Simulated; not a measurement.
# ZnCdO: from a guess to a relaxed structure, part 3 of 4

Aim: relax a trial structure of ZnCdO and see where it ends.

DFT PBE, scalar-relativistic, plane waves, PAW. Earlier steps stand in the parts before.

### 6 Full relaxation

The end of the coarse run is made exact in the group found at a tolerance of 0.06 Å and reduced to its primitive cell.

The input, input.yaml:

```yaml
crystal:
  lattice:
    - [4.9467842657, 0.0, 0.0]
    - [-2.4733921328, 4.2840408411, 0.0]
    - [0.0, 0.0, 5.3848675823]
  atoms:
    - { symbol: Zn, position: [0.3333333333, 0.6666666667, 0.0] }
    - { symbol: Zn, position: [0.6666666667, 0.3333333333, 0.0] }
    - { symbol: Cd, position: [0.3333333333, 0.6666666667, 0.5] }
    - { symbol: Cd, position: [0.6666666667, 0.3333333333, 0.5] }
    - { symbol: O, position: [0.0, 0.0, 0.1266271582] }
    - { symbol: O, position: [0.0, 0.0, 0.8733728418] }
basis:
  ecutwfc: 420
kpoints:
  mp_grid: { grid: [12, 12, 8] }
hamiltonian:
  xc: pbe
scf:
  occupations: { method: gaussian, width: 0.1 }
output:
  forces: true
  stress: true
  eigenvalues: true
  write_density: true
  write_potential: true
  elf: true
  volumetric_format: npy
relax:
  adjacent_minimum: "off"
  f_tol: 0.01
  max_steps: 80
  cell: { stress_tol: 0.05 }
```

On the command line:

```sh
$ dft run input.yaml --threads 1 --pin off --max-ram 2560MiB --backend cpu --events-out ev --progress --plain --runs-dir out
```

Output:

```text
Warning: RAYON_NUM_THREADS=1 ignored (pool sized by the plan → 1); use --threads N
Engine: dft, x86_64-unknown-linux-gnu
Pseudopotentials: kind: paw
Pseudopotential: Zn, paw, valence charge 12, recommended cutoff 420 eV (normal), Zn.paw
Pseudopotential: Cd, paw, valence charge 20, recommended cutoff 420 eV (normal), Cd.paw
Pseudopotential: O, paw, valence charge 6, recommended cutoff 420 eV (normal), O.paw
Functional definition: PBE
  parameter kappa = 0.804
  parameter beta = 0.06672455060314922
  exchange = pbe_x(kappa = kappa, mu = beta*pi^2/3)
  correlation = pbe_c(beta = beta)
Crystal: 6 atoms, lattice volume = 114.117 Å³
Basis set: ecut = 420 eV, 2207 PW (Γ), exchange–correlation on 72×72×72 points (8 copies of the dense FFT grid, shifted against one another)
Bands: 46, of which v1, the nominal top of the filled ones, is band 38 counted from 1 (37 counted from 0)
Symmetry: 24 space group operations
Space group: P6/mmm (ITA 191), of the structure as read, at distance tolerance 4.9e-5 Å
k-points: 95 of 1152
Non-local potential: Zn, projectors of the file, l = 0: 2, l = 1: 2, l = 2: 3, l = 3: 1
Non-local potential: Cd, projectors of the file, l = 0: 3, l = 1: 2, l = 2: 2, l = 3: 1
Non-local potential: O, projectors of the file, l = 0: 2, l = 1: 2, l = 2: 1
PAW form: soft (Blöchl's): semilocal exchange-correlation on the pseudo side does not see the compensation charge
PAW one-centre angular grid: Zn, 590 points (default); XC on 64 Gauss nodes
PAW one-centre angular grid: Cd, 590 points (default); XC on 64 Gauss nodes
PAW one-centre angular grid: O, 110 points (default); XC on 64 Gauss nodes
Initial density: superposition of atomic densities (neutral atoms: chi_scale 0, normalization atom), corrected by the library's trained network
Initial wavefunctions: pseudopotential atomic-orbital guess
Functional: x = pbe(κ = 0.804, μ = 0.2195149727645171), c = pbe(β = 0.06672455060314922)
SCF iter   1: F=—  HF=-24275.467997 eV  |F-HF|=—  |Δ(HF+E_count)|=         —  Δρ=6.36e-3  dr2=7.72e-2  ethr=1.77e-3  ⟨swp⟩=6.0  Hψ=15508  notcnv=0  defer=30
preconditioner: auto → LDOS  [metal: Δε(μ)=0.005 eV  Ē_g=11.194 eV  σ=0.100 eV  W_gap=0.03  n_scr=28 (ndim 8)  ℏωp=26.9 eV  f_vac=0.041  D(μ)=4.19/eV (n_scr^D=28)  β→1.0]
SCF iter   2: F=—  HF=-24275.461619 eV  |F-HF|=—  |Δ(HF+E_count)|=   6.38e-3  Δρ=5.15e-3  dr2=1.73e-2  ethr=1.02e-4  ⟨swp⟩=2.0  Hψ=7384  notcnv=0  defer=163
SCF iter   3: F=—  HF=-24275.455093 eV  |F-HF|=—  |Δ(HF+E_count)|=   6.53e-3  Δρ=1.17e-3  dr2=1.75e-3  ethr=2.28e-5  ⟨swp⟩=2.0  Hψ=5922  notcnv=0  defer=163
SCF iter   4: F=—  HF=-24275.454699 eV  |F-HF|=—  |Δ(HF+E_count)|=   3.94e-4  Δρ=2.99e-4  dr2=1.27e-4  ethr=2.30e-6  ⟨swp⟩=2.0  Hψ=6250  notcnv=0  defer=60
SCF iter   5: F=—  HF=-24275.454720 eV  |F-HF|=—  |Δ(HF+E_count)|=   2.09e-5  Δρ=6.00e-5  dr2=3.04e-6  ethr=1.68e-7  ⟨swp⟩=2.0  Hψ=5798  notcnv=0  defer=60
SCF iter   6: F=—  HF=-24275.454719 eV  |F-HF|=—  |Δ(HF+E_count)|=   1.15e-6  Δρ=1.38e-5  dr2=9.85e-8  ethr=1.32e-10  ⟨swp⟩=11.1  Hψ=33364  notcnv=0
SCF iter   7: F=-24275.454719 eV  HF=-24275.454719 eV  |F-HF|=4.57e-9  |Δ(HF+E_count)|=   2.28e-7  Δρ=4.32e-6  dr2=1.86e-8  ethr=1.30e-10  ⟨swp⟩=6.2  Hψ=27008  notcnv=0
SCF 1 converged in 7 iterations: F = -24275.454719 eV  dr2 = 1.86e-8
relax step   1: F+E_penalty+E_count = -24275.45471925 eV  Δ(F+E_penalty+E_count) = +0.000e0 eV  max|allowed force component| = 5.140e-2 eV/Å  Δτ_max = 0.0000 Å  P = -0.071 GPa  Ω = 114.117 Å³  (7 SCF iters, dr2 threshold 1.00e-7 eV, accepted)
Crystal: 6 atoms, lattice volume = 113.941 Å³
Initial density: handed on by an earlier stage of this run
Initial wavefunctions: those handed on with the density
iter 1 solved again at ethr=7.32e-7 eV; its pass at ethr=3.10e-3 eV (dr2=5.56e-4 eV) is discarded
SCF iter   1: F=—  HF=-24275.456255 eV  |F-HF|=—  |Δ(HF+E_count)|=         —  Δρ=9.16e-4  dr2=5.76e-4  ethr=7.32e-7  ⟨swp⟩=2.0  Hψ=18451  notcnv=0
preconditioner: auto → LDOS  [metal: Δε(μ)=0.012 eV  Ē_g=11.167 eV  σ=0.100 eV  W_gap=0.07  n_scr=28 (ndim 8)  ℏωp=26.9 eV  f_vac=0.041  D(μ)=4.34/eV (n_scr^D=28)  β→1.0]
SCF iter   2: F=—  HF=-24275.456217 eV  |F-HF|=—  |Δ(HF+E_count)|=   3.84e-5  Δρ=1.94e-4  dr2=2.63e-5  ethr=7.32e-7  ⟨swp⟩=2.9  Hψ=7268  notcnv=0
SCF iter   3: F=—  HF=-24275.456238 eV  |F-HF|=—  |Δ(HF+E_count)|=   2.18e-5  Δρ=2.34e-4  dr2=3.67e-5  ethr=3.46e-8  ⟨swp⟩=2.0  Hψ=7994  notcnv=0
SCF iter   4: F=—  HF=-24275.456221 eV  |F-HF|=—  |Δ(HF+E_count)|=   1.76e-5  Δρ=4.56e-5  dr2=1.63e-6  ethr=3.46e-8  ⟨swp⟩=2.0  Hψ=6905  notcnv=0
SCF iter   5: F=-24275.456220 eV  HF=-24275.456220 eV  |F-HF|=5.47e-8  |Δ(HF+E_count)|=   5.97e-7  Δρ=1.18e-5  dr2=1.20e-7  ethr=5.35e-10  ⟨swp⟩=9.3  Hψ=35847  notcnv=0
SCF 2 converged in 5 iterations: F = -24275.456220 eV  dr2 = 1.20e-7
relax step   2: F+E_penalty+E_count = -24275.45622025 eV  Δ(F+E_penalty+E_count) = -1.501e-3 eV  max|allowed force component| = 2.959e-2 eV/Å  Δτ_max = 0.0031 Å  P = -0.013 GPa  Ω = 113.941 Å³  energy of the carried Pulay correction = +2.911e-4 eV  (5 SCF iters, dr2 threshold 4.07e-7 eV, accepted)
Crystal: 6 atoms, lattice volume = 113.954 Å³
iter 1 solved again at ethr=1.34e-7 eV; its pass at ethr=3.10e-3 eV (dr2=1.02e-4 eV) is discarded
SCF iter   1: F=—  HF=-24275.456517 eV  |F-HF|=—  |Δ(HF+E_count)|=         —  Δρ=6.46e-4  dr2=1.53e-4  ethr=1.34e-7  ⟨swp⟩=3.0  Hψ=20171  notcnv=0
preconditioner: auto → LDOS  [metal: Δε(μ)=0.003 eV  Ē_g=11.170 eV  σ=0.100 eV  W_gap=0.02  n_scr=28 (ndim 8)  ℏωp=26.9 eV  f_vac=0.041  D(μ)=4.28/eV (n_scr^D=28)  β→1.0]
SCF iter   2: F=—  HF=-24275.456520 eV  |F-HF|=—  |Δ(HF+E_count)|=   3.33e-6  Δρ=1.57e-4  dr2=1.73e-5  ethr=1.34e-7  ⟨swp⟩=2.0  Hψ=7264  notcnv=0
SCF iter   3: F=—  HF=-24275.456533 eV  |F-HF|=—  |Δ(HF+E_count)|=   1.35e-5  Δρ=1.93e-4  dr2=2.59e-5  ethr=2.27e-8  ⟨swp⟩=2.0  Hψ=7760  notcnv=0
SCF iter   4: F=—  HF=-24275.456521 eV  |F-HF|=—  |Δ(HF+E_count)|=   1.28e-5  Δρ=2.49e-5  dr2=5.90e-7  ethr=2.27e-8  ⟨swp⟩=2.0  Hψ=6447  notcnv=0
SCF iter   5: F=—  HF=-24275.456521 eV  |F-HF|=—  |Δ(HF+E_count)|=   8.36e-8  Δρ=1.49e-5  dr2=1.80e-7  ethr=7.77e-10  ⟨swp⟩=2.0  Hψ=7895  notcnv=0
SCF iter   6: F=-24275.456520 eV  HF=-24275.456520 eV  |F-HF|=1.16e-8  |Δ(HF+E_count)|=   4.71e-8  Δρ=3.97e-6  dr2=1.50e-8  ethr=9.41e-11  ⟨swp⟩=7.1  Hψ=25954  notcnv=0
SCF 3 converged in 6 iterations: F = -24275.456520 eV  dr2 = 1.50e-8
relax step   3: F+E_penalty+E_count = -24275.45652048 eV  Δ(F+E_penalty+E_count) = -3.002e-4 eV  max|allowed force component| = 2.442e-3 eV/Å  Δτ_max = 0.0028 Å  P = -0.015 GPa  Ω = 113.954 Å³  energy of the carried Pulay correction = +2.705e-4 eV  (6 SCF iters, dr2 threshold 7.15e-8 eV, accepted)
Initial wavefunctions: pseudopotential atomic-orbital guess (no wavefunctions were taken with the density)
iter 1 solved again at ethr=5.56e-7 eV; its pass at ethr=3.10e-3 eV (dr2=4.22e-4 eV) is discarded
SCF iter   1: F=—  HF=-24275.456811 eV  |F-HF|=—  |Δ(HF+E_count)|=         —  Δρ=2.98e-5  dr2=1.84e-7  ethr=5.56e-7  ⟨swp⟩=3.0  Hψ=25293  notcnv=0
eigensolver tolerance schedule: the retry pair's looser diagonalisation over-reported the residual by 2289.95 of it (diagonalisation noise at 0.70 of the residual, at the tolerance the schedule requests for it); recorded, not acted on — ethr = c·dr2/N_el stays at c = 1.0e-1
preconditioner: auto → LDOS  [metal: Δε(μ)=0.003 eV  Ē_g=11.171 eV  σ=0.100 eV  W_gap=0.02  n_scr=28 (ndim 8)  ℏωp=26.9 eV  f_vac=0.041  D(μ)=4.28/eV (n_scr^D=28)  β→1.0]
SCF iter   2: F=—  HF=-24275.456830 eV  |F-HF|=—  |Δ(HF+E_count)|=   1.81e-5  Δρ=8.36e-6  dr2=6.98e-8  ethr=2.43e-10  ⟨swp⟩=2.3  Hψ=8070  notcnv=0
SCF iter   3: F=—  HF=-24275.456830 eV  |F-HF|=—  |Δ(HF+E_count)|=   8.64e-9  Δρ=4.12e-6  dr2=1.46e-8  ethr=9.18e-11  ⟨swp⟩=2.0  Hψ=7646  notcnv=0
SCF iter   4: F=—  HF=-24275.456830 eV  |F-HF|=—  |Δ(HF+E_count)|=   3.71e-9  Δρ=1.68e-6  dr2=1.86e-9  ethr=1.92e-11  ⟨swp⟩=2.0  Hψ=7548  notcnv=0
SCF iter   5: F=—  HF=-24275.456830 eV  |F-HF|=—  |Δ(HF+E_count)|=  4.37e-11  Δρ=8.45e-7  dr2=6.00e-10  ethr=2.45e-12  ⟨swp⟩=2.0  Hψ=5928  notcnv=0
SCF iter   6: F=-24275.456830 eV  HF=-24275.456830 eV  |F-HF|=0.00e0  |Δ(HF+E_count)|=  1.31e-10  Δρ=1.76e-7  dr2=2.34e-11  ethr=1.00e-12  ⟨swp⟩=5.0  Hψ=22145  notcnv=0
SCF 4 converged in 6 iterations: F = -24275.456830 eV  dr2 = 2.34e-11
relax step   4: F+E_penalty+E_count = -24275.45682954 eV  Δ(F+E_penalty+E_count) = -3.091e-4 eV  max|allowed force component| = 2.581e-3 eV/Å  Δτ_max = 0.0000 Å  P = -0.011 GPa  Ω = 113.954 Å³  stress off target by 6.27e-2 GPa  SCF on the basis re-selected at this cell (its energy is not comparable with the rows above)  (6 SCF iters)
basis re-selected at this cell: Δ(F+E_penalty+E_count) = -3.091e-4 eV, ΔP = +0.004 GPa vs the last step (what re-selecting the basis moved, of the pressure what is left beyond the Pulay correction that the steps carried, after the strain that the cell walked since its last selection, with what the two solves' SCF thresholds leave and, on support functions, any second-order correction that the steps lacked; it is no measure of the basis error at this ecutwfc). This SCF's stress stands 6.27e-2 GPa from its target on what of the cell is left free (relax.cell.stress_tol is 5.00e-2 GPa) and its largest allowed force component is 2.58e-3 eV/Å (relax.f_tol is 1.00e-2 eV/Å): not within both, so this SCF does not close the relaxation
Crystal: 6 atoms, lattice volume = 113.930 Å³
iter 1 solved again at ethr=2.06e-8 eV; its pass at ethr=3.10e-3 eV (dr2=1.57e-5 eV) is discarded
SCF iter   1: F=—  HF=-24275.456816 eV  |F-HF|=—  |Δ(HF+E_count)|=         —  Δρ=1.61e-4  dr2=1.69e-5  ethr=2.06e-8  ⟨swp⟩=2.0  Hψ=17850  notcnv=0
preconditioner: auto → LDOS  [metal: Δε(μ)=0.004 eV  Ē_g=11.172 eV  σ=0.100 eV  W_gap=0.02  n_scr=28 (ndim 8)  ℏωp=26.9 eV  f_vac=0.041  D(μ)=4.27/eV (n_scr^D=28)  β→1.0]
SCF iter   2: F=—  HF=-24275.456852 eV  |F-HF|=—  |Δ(HF+E_count)|=   3.65e-5  Δρ=4.06e-5  dr2=1.22e-6  ethr=2.06e-8  ⟨swp⟩=2.1  Hψ=6803  notcnv=0
SCF iter   3: F=—  HF=-24275.456835 eV  |F-HF|=—  |Δ(HF+E_count)|=   1.72e-5  Δρ=4.68e-5  dr2=1.46e-6  ethr=1.61e-9  ⟨swp⟩=2.0  Hψ=7989  notcnv=0
SCF iter   4: F=—  HF=-24275.456834 eV  |F-HF|=—  |Δ(HF+E_count)|=   7.06e-7  Δρ=9.06e-6  dr2=6.22e-8  ethr=1.61e-9  ⟨swp⟩=2.0  Hψ=6896  notcnv=0
SCF iter   5: F=-24275.456834 eV  HF=-24275.456834 eV  |F-HF|=9.97e-10  |Δ(HF+E_count)|=   2.50e-8  Δρ=2.01e-6  dr2=3.61e-9  ethr=1.29e-11  ⟨swp⟩=7.1  Hψ=24996  notcnv=0
SCF 5 converged in 5 iterations: F = -24275.456834 eV  dr2 = 3.61e-9
relax step   5: F+E_penalty+E_count = -24275.45683410 eV  Δ(F+E_penalty+E_count) = -4.558e-6 eV  max|allowed force component| = 3.289e-3 eV/Å  Δτ_max = 0.0005 Å  P = +0.002 GPa  Ω = 113.930 Å³  energy of the carried Pulay correction = -1.402e-5 eV  (5 SCF iters, dr2 threshold 9.83e-9 eV, accepted)
iter 1 solved again at ethr=5.45e-7 eV; its pass at ethr=3.10e-3 eV (dr2=4.14e-4 eV) is discarded
SCF iter   1: F=—  HF=-24275.456720 eV  |F-HF|=—  |Δ(HF+E_count)|=         —  Δρ=7.32e-5  dr2=1.30e-7  ethr=5.45e-7  ⟨swp⟩=3.0  Hψ=25284  notcnv=0
eigensolver tolerance schedule: the retry pair's looser diagonalisation over-reported the residual by 3177.77 of it (diagonalisation noise at 1.26 of the residual, at the tolerance the schedule requests for it); recorded, not acted on — ethr = c·dr2/N_el stays at c = 1.0e-1
SCF iter   2: F=—  HF=-24275.456845 eV  |F-HF|=—  |Δ(HF+E_count)|=   1.25e-4  Δρ=2.45e-6  dr2=5.20e-9  ethr=1.71e-10  ⟨swp⟩=2.5  Hψ=8251  notcnv=0
SCF iter   3: F=—  HF=-24275.456845 eV  |F-HF|=—  |Δ(HF+E_count)|=   1.66e-9  Δρ=2.34e-6  dr2=4.31e-9  ethr=6.84e-12  ⟨swp⟩=2.0  Hψ=8000  notcnv=0
SCF iter   4: F=—  HF=-24275.456845 eV  |F-HF|=—  |Δ(HF+E_count)|=   1.34e-9  Δρ=7.47e-7  dr2=4.45e-10  ethr=5.67e-12  ⟨swp⟩=2.0  Hψ=5320  notcnv=0
SCF iter   5: F=-24275.456845 eV  HF=-24275.456845 eV  |F-HF|=5.46e-11  |Δ(HF+E_count)|=  1.24e-10  Δρ=2.41e-7  dr2=4.44e-11  ethr=1.00e-12  ⟨swp⟩=4.4  Hψ=23105  notcnv=0
SCF 6 converged in 5 iterations: F = -24275.456845 eV  dr2 = 4.44e-11
relax step   6: F+E_penalty+E_count = -24275.45684460 eV  Δ(F+E_penalty+E_count) = -1.050e-5 eV  max|allowed force component| = 3.246e-3 eV/Å  Δτ_max = 0.0000 Å  P = +0.003 GPa  Ω = 113.930 Å³  stress off target by 4.02e-3 GPa  SCF on the basis re-selected at this cell (its energy is not comparable with the rows above)  (5 SCF iters)
basis re-selected at this cell: Δ(F+E_penalty+E_count) = -1.050e-5 eV, ΔP = +0.000 GPa vs the last step (what re-selecting the basis moved, of the pressure what is left beyond the Pulay correction that the steps carried, after the strain that the cell walked since its last selection, with what the two solves' SCF thresholds leave and, on support functions, any second-order correction that the steps lacked; it is no measure of the basis error at this ecutwfc). This SCF's stress stands 4.02e-3 GPa from its target on what of the cell is left free (relax.cell.stress_tol is 5.00e-2 GPa) and its largest allowed force component is 3.25e-3 eV/Å (relax.f_tol is 1.00e-2 eV/Å): within both
SCF converged after 5 iterations
Free energy (F): -24275.456845 eV
Harris-Foulkes:  -24275.456845 eV  (|F-HF|=5.46e-11)
Internal energy: -24275.435510 eV  (E = F + TS)
E sigma→0 (E₀):  -24275.446177 eV
Entropy (-TS):   -0.021335 eV (-3.556 meV/atom)
Fermi energy:    8.247649 eV
--- Per-component energies (eV) ---
  E_band       = -998.575885
  E_kinetic    = 1611.991905
  E_local      = -11318.915803  (includes V_loc(G=0)·N_el)
  E_nonlocal   = 1386.180721
  E_hartree    = 4993.488225
  E_xc         = -770.933904
  E_vxc        = -728.930604  (∫ρ·V_xc dr)
  E_paw        = -12131.389642  (= ΣΔE_a)
  E_vpaw       = -1935.882150  (= ΣTr[D̂ρ^β])
  E_aug_tail   = 0.003803  (compensation charges beyond the density's cutoff)
  E_ewald      = -8045.860815
  E_smearing   = -0.021335  (= −TS)
  E_closure    = 0.000000  (closes the sum)
  Σ components = -24275.456845   (vs F -24275.456845, Δ=0.00e0)
--- Forces (eV/Å), atoms counted from 1 ---
  atom   1  Zn    -0.00000000     0.00000000     0.00000000
  atom   2  Zn     0.00000000    -0.00000000    -0.00000000
  atom   3  Cd     0.00000000     0.00000000    -0.00000000
  atom   4  Cd    -0.00000000    -0.00000000     0.00000000
  atom   5  O     -0.00000000    -0.00000000    -0.00324593
  atom   6  O      0.00000000     0.00000000     0.00324593
  max |Σ_I F_I| component: 2.31e-17 eV/Å
--- Stress (GPa, compression-positive) ---
        0.004018      -0.000000       0.000000
       -0.000000       0.004018       0.000000
        0.000000       0.000000       0.000017
  P = ⅓ Tr σ = 0.0027 GPa (0.027 kbar)
--- Band table (eV; the first three rows and the last of 95) ---
  k-point 0: bands = ["-94.6646", "-94.6589", "-55.7385", "-55.7385", "-55.7059", "-55.6990", "-55.6985", "-55.6985", "-14.6872", "-6.0499", "-1.1885", "-0.7809", "-0.7809", "-0.7494", "-0.7494", "-0.6963", "-0.4389", "-0.4389", "-0.3144", "-0.3144", "0.6483", "1.2612", "1.2612", "1.3280", "1.3280", "1.3498", "1.3972", "1.3972", "1.5507", "1.5507", "1.7089", "2.7417", "3.0987", "3.0987", "7.3322", "7.3743", "7.8378", "7.8378", "8.5732", "9.2040", "9.2040", "12.2038", "13.5997", "13.5997", "13.9672", "13.9672"]
  k-point 1: bands = ["-94.6646", "-94.6589", "-55.7385", "-55.7385", "-55.7059", "-55.6990", "-55.6985", "-55.6985", "-14.6868", "-6.0566", "-1.1623", "-0.7749", "-0.7749", "-0.7491", "-0.7491", "-0.6598", "-0.4375", "-0.4375", "-0.3108", "-0.3108", "0.7300", "1.2615", "1.2615", "1.3274", "1.3274", "1.3461", "1.3833", "1.3833", "1.5423", "1.5423", "1.6667", "2.7455", "3.1021", "3.1021", "5.9244", "7.8214", "7.8214", "8.6150", "8.9458", "9.3123", "9.3123", "11.7734", "13.2389", "13.2389", "14.0573", "14.0573"]
  k-point 2: bands = ["-94.6646", "-94.6589", "-55.7385", "-55.7385", "-55.7059", "-55.6990", "-55.6986", "-55.6986", "-14.6859", "-6.0729", "-1.0986", "-0.7603", "-0.7603", "-0.7483", "-0.7483", "-0.5653", "-0.4341", "-0.4341", "-0.3018", "-0.3018", "0.9511", "1.2626", "1.2626", "1.3241", "1.3241", "1.3513", "1.3513", "1.3570", "1.5217", "1.5217", "1.5581", "2.7509", "3.1104", "3.1104", "4.6940", "7.7829", "7.7829", "8.7381", "9.6286", "9.6286", "10.6716", "11.0202", "12.4653", "12.4653", "14.1737", "14.3076"]
  k-point 94: bands = ["-94.6617", "-94.6617", "-55.7419", "-55.7185", "-55.7185", "-55.7025", "-55.7025", "-55.6951", "-14.6782", "-6.0780", "-1.1614", "-0.9134", "-0.9134", "-0.8354", "-0.5584", "-0.5584", "-0.3780", "-0.3780", "-0.1976", "0.1322", "1.1587", "1.2193", "1.2193", "1.2631", "1.3570", "1.3570", "1.4152", "1.4152", "1.5311", "1.6842", "2.0860", "2.2195", "2.2195", "4.6380", "4.6380", "6.0258", "6.0258", "8.2342", "8.2342", "8.5034", "9.7123", "14.4425", "14.7965", "14.7965", "15.0442", "15.0442"]
--- Relaxed structure (4 steps of the walk, 4 accepted, 2 SCFs on fresh bases) ---
  F+E_penalty+E_count = -24275.45684460 eV   max|allowed force component| = 3.246e-3 eV/Å   (the final SCF, on the basis selected at the relaxed cell)
  cell:  # Å, volume = 113.9302 Å³
    - [4.963204726011232, -2.8963213300901387e-11, -2.160589565879083e-33]
    - [-2.481602362980533, 4.298261376923193, 7.967909266855113e-34]
    - [-2.2093884828978265e-33, -3.563529811125526e-34, 5.340522345442177]
  atoms:
    - { symbol: Zn, position: [0.33333333333333326, 0.6666666666666665, -1.1921865084282643e-33] }
    - { symbol: Zn, position: [0.6666666666666666, 0.3333333333333333, 7.62999365394089e-34] }
    - { symbol: Cd, position: [0.33333333333333326, 0.6666666666666665, 0.5] }
    - { symbol: Cd, position: [0.6666666666666666, 0.3333333333333333, 0.5] }
    - { symbol: O, position: [2.1993277785760178e-34, -7.196069030817418e-34, 0.12781969348245803] }
    - { symbol: O, position: [-7.263215951371736e-34, 9.437621119346226e-34, 0.8721803065175421] }
```

It took 2.8 min on 1 thread of Intel Xeon at 2.70GHz, shared host; peak memory 0.67 GiB.

Relaxation path:

```csv
step,energy from step 1 (eV/cell),largest force component (eV/Å),pressure (GPa),volume (Å³)
1,0.0000,0.0514,-0.07,114.12
2,-0.0015,0.0296,-0.01,113.94
3,-0.0018,0.0024,-0.01,113.95
4,-0.0021,0.0026,-0.01,113.95
5,-0.0021,0.0033,0.00,113.93
6,-0.0021,0.0032,0.00,113.93
```

Step 1 is the start. Steps 4, 6 each repeat the geometry before them on a plane-wave basis chosen anew, so the energy can jump there without any move.

|  | before | after | change |
| --- | --- | --- | --- |
| a (Å) | 4.947 | 4.963 | +0.3 % |
| b (Å) | 4.947 | 4.963 | +0.3 % |
| c (Å) | 5.385 | 5.341 | -0.8 % |
| volume (Å³/atom) | 19.02 | 18.99 | -0.2 % |
| shortest distance (Å) | 1.364 | 1.365 | +0.1 % |
| space group (0.01 Å) | P6/mmm | P6/mmm | same |

Forces and stress were held to the start's 24 operations: a distortion of lower symmetry was not tested.

Density in a lattice plane of the grid's cell (edges 4.96 and 5.34 Å, at 0.333 of the third edge), which holds Zn and Cd.

Values in e/Å³, 12 rows by 12 columns:
```
 0.07  0.08  0.09  0.08  0.07  0.12  0.41  2.27  6.31  2.18  0.40  0.12
 0.06  0.07  0.08  0.07  0.06  0.09  0.18  0.38  0.54  0.38  0.17  0.08
 0.06  0.06  0.06  0.06  0.06  0.07  0.13  0.23  0.28  0.23  0.13  0.07
 0.06  0.06  0.06  0.06  0.06  0.10  0.25  0.66  1.03  0.65  0.24  0.10
 0.08  0.08  0.08  0.08  0.09  0.18  0.95  5.69 10.88  5.56  0.89  0.17
 0.10  0.09  0.10  0.09  0.10  0.24  1.83 12.41 23.74 12.12  1.71  0.23
 0.08  0.08  0.08  0.08  0.09  0.18  0.95  5.69 10.88  5.56  0.89  0.17
 0.06  0.06  0.06  0.06  0.06  0.10  0.25  0.66  1.03  0.65  0.24  0.10
 0.06  0.06  0.06  0.06  0.06  0.07  0.13  0.23  0.28  0.23  0.13  0.07
 0.06  0.07  0.08  0.07  0.06  0.09  0.18  0.38  0.54  0.38  0.17  0.08
 0.07  0.08  0.09  0.08  0.07  0.12  0.41  2.27  6.31  2.18  0.40  0.12
 0.09  0.09  0.10  0.09  0.09  0.15  0.70  9.67 38.17  9.04  0.69  0.15
```
Columns run along the first of these edges and rows up along the second, over one cell in 12 and 12 even steps from the bottom left corner. Atoms in the plane (fractional): Zn at (0.67, 0.00), Cd at (0.67, 0.50).

ELF in the same plane.

Ten even steps from '0' (0.00) to '9' (0.89):
```
0000000011221000002211
0000000011222100112211
0000000011222222222211
0000000011233333333211
0000000011233333333211
1000000111222222222211
1111111112222333332221
1111111112234556543222
1111111122235688754222
2112211122245799864322
1111111122235688754222
1111111112234556543222
1111111112222333332221
1000000111222222222211
0000000011233333333211
0000000011233333333211
0000000011222222222211
0000000011222100112211
0000000011221000002211
0000000011221000001211
```
Columns run along the first of these edges and rows up along the second, over one cell in 22 and 20 even steps from the bottom left corner. Atoms in the plane (fractional): Zn at (0.67, 0.00), Cd at (0.67, 0.50).

Both are smooth fields of the valence electrons: close to the nuclei they are not physical.

The highest ELF values outside the cores: 0.88 beside O, off the lines to its neighbours, 0.6 Å from O; 0.74 on the O–O line, 0.7 Å from O.

(Continued in part 4 of 4.)
